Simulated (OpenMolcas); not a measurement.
# Ir³⁺ among point charges: CASSCF and CASPT2 levels and susceptibility, part 2 of 2

Aim: the splitting of the states of Ir³⁺ in the field of 6 point charges, its lowest levels with spin-orbit coupling and its magnetic susceptibility.

OpenMolcas 26.06; ANO-RCC-VDZP, DKH2, active space 6 electrons in 5 orbitals (5d), orbitals: per spin and parity. Surroundings: 6 point charges of -1.7 e arranged as an octahedron (Oh), 1.75 Å from the ion. Earlier steps stand in the parts before.

## 7. CASPT2: IPEA 0.25, imaginary shift 0.1 (closed shells correlated: 5s 5p)

The input, a.inp:

```
>>> COPY JOB001 $Project.JobIph
&CASPT2
Multistate=5 1 2 3 4 5
NoMult
Frozen=14 16
IPEA=0.25
Imaginary=0.1
MaxIter=60
WThr=0.0 0.3 0.05
PrWF=0.5
NoMix
>>> COPY JOB002 $Project.JobIph
&CASPT2
Multistate=45 1 2 3 4 5 6 7 8 9 10 11 12 13 14 15 16 17 18 19 20 21 22
23 24 25 26 27 28 29 30 31 32 33 34 35 36 37 38 39 40 41 42 43 44 45
NoMult
Frozen=14 16
IPEA=0.25
Imaginary=0.1
MaxIter=60
WThr=0.0 0.3 0.05
PrWF=0.5
NoMix
>>> COPY JOB003 $Project.JobIph
&CASPT2
Multistate=50 1 2 3 4 5 6 7 8 9 10 11 12 13 14 15 16 17 18 19 20 21 22
23 24 25 26 27 28 29 30 31 32 33 34 35 36 37 38 39 40 41 42 43 44 45 46
47 48 49 50
NoMult
Frozen=14 16
IPEA=0.25
Imaginary=0.1
MaxIter=60
WThr=0.0 0.3 0.05
PrWF=0.5
NoMix
```

The log of the run:

```text
Orbital specifications:
      -----------------------

      Symmetry species                           1   2
                                                ag  au
      Frozen orbitals                           14  16
      Inactive orbitals                          1   3
      Active orbitals                            5   0
      Secondary orbitals                         7  13
      Deleted orbitals                           0   0
      Number of basis functions                 27  32
Type of calculation                        SS-CASPT2
      Fock operator                              state-specific
      IPEA shift                                 0.25
      Real shift                                 0.00
      Imaginary shift                            0.10
      The input orbitals will be transformed to quasi-canonical
Reference energy:      -17818.1166531424
      E2 (Non-variational):      -0.2225272288
      Shift correction:          -0.0001805601
      E2 (Variational):          -0.2227077889
      Total energy:          -17818.3393609314
      Residual norm:              0.0000002209
      Reference weight:           0.94842
      Contributions to the CASPT2 correlation energy
      Active & Virtual Only:         -0.0774604392
      One Inactive Excited:          -0.1003057831
      Two Inactive Excited:          -0.0447610065
Reference energy:      -17818.1166531424
      E2 (Non-variational):      -0.2225354843
      Shift correction:          -0.0001778162
      E2 (Variational):          -0.2227133005
      Total energy:          -17818.3393664429
      Residual norm:              0.0000002083
      Reference weight:           0.94844
      Contributions to the CASPT2 correlation energy
      Active & Virtual Only:         -0.0774682855
      One Inactive Excited:          -0.1003063939
      Two Inactive Excited:          -0.0447608048
::    CASPT2 Root  1     Total energy: -17818.33936093
::    CASPT2 Root  2     Total energy: -17818.33936644
::    CASPT2 Root  3     Total energy: -17818.33936662
::    CASPT2 Root  4     Total energy: -17818.23727304
::    CASPT2 Root  5     Total energy: -17818.23741906
Orbital specifications:
      -----------------------

      Symmetry species                           1   2
                                                ag  au
      Frozen orbitals                           14  16
      Inactive orbitals                          1   3
      Active orbitals                            5   0
      Secondary orbitals                         7  13
      Deleted orbitals                           0   0
      Number of basis functions                 27  32
Type of calculation                        SS-CASPT2
      Fock operator                              state-specific
      IPEA shift                                 0.25
      Real shift                                 0.00
      Imaginary shift                            0.10
      The input orbitals will be transformed to quasi-canonical
Reference energy:      -17818.1090882603
      E2 (Non-variational):      -0.2327093195
      Shift correction:          -0.0001774867
      E2 (Variational):          -0.2328868062
      Total energy:          -17818.3419750665
      Residual norm:              0.0000005139
      Reference weight:           0.94663
      Contributions to the CASPT2 correlation energy
      Active & Virtual Only:         -0.0844944122
      One Inactive Excited:          -0.1004661907
      Two Inactive Excited:          -0.0477487165
Reference energy:      -17818.1090882603
      E2 (Non-variational):      -0.2324080240
      Shift correction:          -0.0001746882
      E2 (Variational):          -0.2325827122
      Total energy:          -17818.3416709724
      Residual norm:              0.0000005072
      Reference weight:           0.94684
      Contributions to the CASPT2 correlation energy
      Active & Virtual Only:         -0.0843301541
      One Inactive Excited:          -0.1003707286
      Two Inactive Excited:          -0.0477071413
::    CASPT2 Root  1     Total energy: -17818.34197507
::    CASPT2 Root  2     Total energy: -17818.34167097
::    CASPT2 Root  3     Total energy: -17818.34101355
::    CASPT2 Root  4     Total energy: -17818.32035549
::    CASPT2 Root  5     Total energy: -17818.32073157
::    CASPT2 Root  6     Total energy: -17818.32071879
::    CASPT2 Root  7     Total energy: -17818.26012891
::    CASPT2 Root  8     Total energy: -17818.26017431
::    CASPT2 Root  9     Total energy: -17818.26003959
::    CASPT2 Root 10     Total energy: -17818.25549544
::    CASPT2 Root 11     Total energy: -17818.25549916
::    CASPT2 Root 12     Total energy: -17818.25546398
::    CASPT2 Root 13     Total energy: -17818.25177563
::    CASPT2 Root 14     Total energy: -17818.25199226
::    CASPT2 Root 15     Total energy: -17818.24597564
::    CASPT2 Root 16     Total energy: -17818.24606793
::    CASPT2 Root 17     Total energy: -17818.24605117
::    CASPT2 Root 18     Total energy: -17818.23274614
::    CASPT2 Root 19     Total energy: -17818.23272963
::    CASPT2 Root 20     Total energy: -17818.23272529
::    CASPT2 Root 21     Total energy: -17818.20772611
::    CASPT2 Root 22     Total energy: -17818.17100895
::    CASPT2 Root 23     Total energy: -17818.17101362
::    CASPT2 Root 24     Total energy: -17818.17064727
::    CASPT2 Root 25     Total energy: -17818.16117003
::    CASPT2 Root 26     Total energy: -17818.16120139
::    CASPT2 Root 27     Total energy: -17818.15986293
::    CASPT2 Root 28     Total energy: -17818.15980917
::    CASPT2 Root 29     Total energy: -17818.15973824
::    CASPT2 Root 30     Total energy: -17818.15426039
Orbital specifications:
      -----------------------

      Symmetry species                           1   2
                                                ag  au
      Frozen orbitals                           14  16
      Inactive orbitals                          1   3
      Active orbitals                            5   0
      Secondary orbitals                         7  13
      Deleted orbitals                           0   0
      Number of basis functions                 27  32
Type of calculation                        SS-CASPT2
      Fock operator                              state-specific
      IPEA shift                                 0.25
      Real shift                                 0.00
      Imaginary shift                            0.10
      The input orbitals will be transformed to quasi-canonical
Reference energy:      -17818.1465721122
      E2 (Non-variational):      -0.2380844476
      Shift correction:          -0.0001811946
      E2 (Variational):          -0.2382656422
      Total energy:          -17818.3848377544
      Residual norm:              0.0000000506
      Reference weight:           0.94552
      Contributions to the CASPT2 correlation energy
      Active & Virtual Only:         -0.0897073208
      One Inactive Excited:          -0.0995417394
      Two Inactive Excited:          -0.0488353874
Reference energy:      -17818.0746807766
      E2 (Non-variational):      -0.2327248673
      Shift correction:          -0.0001702273
      E2 (Variational):          -0.2328950947
      Total energy:          -17818.3075758713
      Residual norm:              0.0000005129
      Reference weight:           0.94692
      Contributions to the CASPT2 correlation energy
      Active & Virtual Only:         -0.0833948209
      One Inactive Excited:          -0.1039600235
      Two Inactive Excited:          -0.0453700229
::    CASPT2 Root  1     Total energy: -17818.38483775
::    CASPT2 Root  2     Total energy: -17818.30757587
::    CASPT2 Root  3     Total energy: -17818.30758031
::    CASPT2 Root  4     Total energy: -17818.30757253
::    CASPT2 Root  5     Total energy: -17818.26858346
::    CASPT2 Root  6     Total energy: -17818.26858491
::    CASPT2 Root  7     Total energy: -17818.26858344
::    CASPT2 Root  8     Total energy: -17818.22296155
::    CASPT2 Root  9     Total energy: -17818.22296352
::    CASPT2 Root 10     Total energy: -17818.22294266
::    CASPT2 Root 11     Total energy: -17818.22233845
::    CASPT2 Root 12     Total energy: -17818.22257524
::    CASPT2 Root 13     Total energy: -17818.22144997
::    CASPT2 Root 14     Total energy: -17818.19913053
::    CASPT2 Root 15     Total energy: -17818.19912519
::    CASPT2 Root 16     Total energy: -17818.19912336
::    CASPT2 Root 17     Total energy: -17818.19418857
::    CASPT2 Root 18     Total energy: -17818.19210563
::    CASPT2 Root 19     Total energy: -17818.19195200
::    CASPT2 Root 20     Total energy: -17818.19207721
::    CASPT2 Root 21     Total energy: -17818.16476815
::    CASPT2 Root 22     Total energy: -17818.16481345
::    CASPT2 Root 23     Total energy: -17818.14257473
::    CASPT2 Root 24     Total energy: -17818.14252709
::    CASPT2 Root 25     Total energy: -17818.14252771
::    CASPT2 Root 26     Total energy: -17818.12435819
::    CASPT2 Root 27     Total energy: -17818.12471464
::    CASPT2 Root 28     Total energy: -17818.12116468
::    CASPT2 Root 29     Total energy: -17818.11744262
::    CASPT2 Root 30     Total energy: -17818.11081962
```

This run: 6.7 s of run time, 1 thread, shared host.

SS-CASPT2: lowest energy less the reference's lowest, -0.2383 hartree; reference weights 0.936 to 0.952.

States without spin-orbit coupling:

| state | degeneracy | E (cm-1) | free-ion L (%) |
| --- | --- | --- | --- |
| 1A1 | 1 | 0 | G (54) |
| 3T1 | 3 | 9500 | H (45) |
| 5T2 | 3 | 9980 | D (100) |
| 3T2 | 3 | 14098 | G (37) |
| 1T1 | 3 | 16957 | I (58) |
| 1T2 | 3 | 25515 | I (43) |
| 3T1 | 3 | 27374 | H (69) |
| 3T2 | 3 | 28389 | H (49) |
| 3E | 2 | 29180 | G (51) |
| 3T1 | 3 | 30464 | G (46) |
| 5E | 2 | 32371 | D (100) |
| 3T2 | 3 | 33383 | D (54) |
| 1T2 | 3 | 35529 | I (56) |
| 1E | 2 | 35638 | G (73) |
| 1A1 | 1 | 35859 | I (51) |
| 3A2 | 1 | 38872 | F (100) |
| 1T1 | 3 | 40759 | G (46) |
| 1A2 | 1 | 41843 | I (52) |
| 1T2 | 3 | 42313 | F (31) |
| 3T1 | 3 | 46956 | H (57) |
| 1E | 2 | 48295 | D (57) |
| 3E | 2 | 49086 | H (67) |
| 3T2 | 3 | 49389 | F (45) |
| 3T1 | 3 | 49581 | F (37) |

With spin-orbit coupling:

```
E (cm-1)  Degeneracy  Label  2S+1
       0           1     A1     1
    7870           2      E     3
    8990           3     T1     3
    9440           3     T2     3
   12450           3     T2     5
   14060           1     A1     5
   14440           3     T1     5
   17360           2      E     3
   18080           3     T1     5
   20680           3     T2     5
   20690           2      E     3
   21900           3     T2     3
   22200           1     A2     3
   22850           3     T1     3
   23720           3     T1     3
   24900           1     A1     3
   27920           3     T2     1
   29050           2      E     3
   31600           3     T2     3
   31600           1     A1     3
   32230           3     T1     3
   32230           2      E     3
   32980           1     A2     3
   33440           3     T2     3
```

Powder χT (cm³ K/mol): 0.00 at 2 K, 0.00 at 5 K, 0.00 at 10 K, 0.01 at 20 K, 0.02 at 50 K, 0.03 at 100 K, 0.05 at 150 K, 0.06 at 200 K, 0.08 at 250 K, 0.10 at 300 K.

## 8. The methods side by side

A. CASSCF
B. SS-CASPT2, IPEA 0.25, imaginary shift 0.1 (closed shells correlated: 5s 5p)

| method | ground state | first state of that spin (cm-1) | first gap with spin-orbit (cm-1) | χT at 300 K |
| --- | --- | --- | --- | --- |
| A | 1A1 | 1T1 15780 | 6413.8 | 0.11 |
| B | 1A1 | 1T1 16960 | 7871.6 | 0.10 |

## 9. Outcome

The summary covers parts 1 to 2.

```
                                            quantity                                                                        value
                                              method  SS-CASPT2, IPEA 0.25, imaginary shift 0.1 (closed shells correlated: 5s 5p)
                              spin-free ground state                                              1A1, 1-fold in its orbital part
first state of the same spin within the active space                                                            1T1 at 17000 cm⁻¹
                                        lowest level                                                                    1-fold A1
                                          next level                                                                  7871.6 cm⁻¹
                                         χT at 300 K                                                               0.10 cm³ K/mol
                           effective moment at 300 K                                                                      0.88 μB
```

Cost by method:

| method | time of its own steps | time with the reference |
| --- | --- | --- |
| A. CASSCF | 20 s | 20 s |
| B. SS-CASPT2, IPEA 0.25, imaginary shift 0.1, +5s 5p | 6.7 s | 26 s |

Times are of one thread on a shared host.

In words: The spin-free ground state (1A1) comes to 54 % from free-ion G terms and has less than the highest spin computed. CASPT2 does not keep the components of a term degenerate, and the means are used. The field of point charges can differ much from that of real complexes. With metal d orbitals alone active, the gaps between spin states are rough; where two lie within a few thousand cm-1, their order is open. Point charges carry no covalency, so the field is a model and not that of real ligands.

Run times: of two timed runs behind this, the shorter took 6.7 s of wall time and the longer 20 s, on one thread (processor not recorded). Launch command: `OMP_NUM_THREADS=1 MOLCAS_MEM=1689 MOLCAS_PROJECT=a pymolcas a.inp > a.log`.
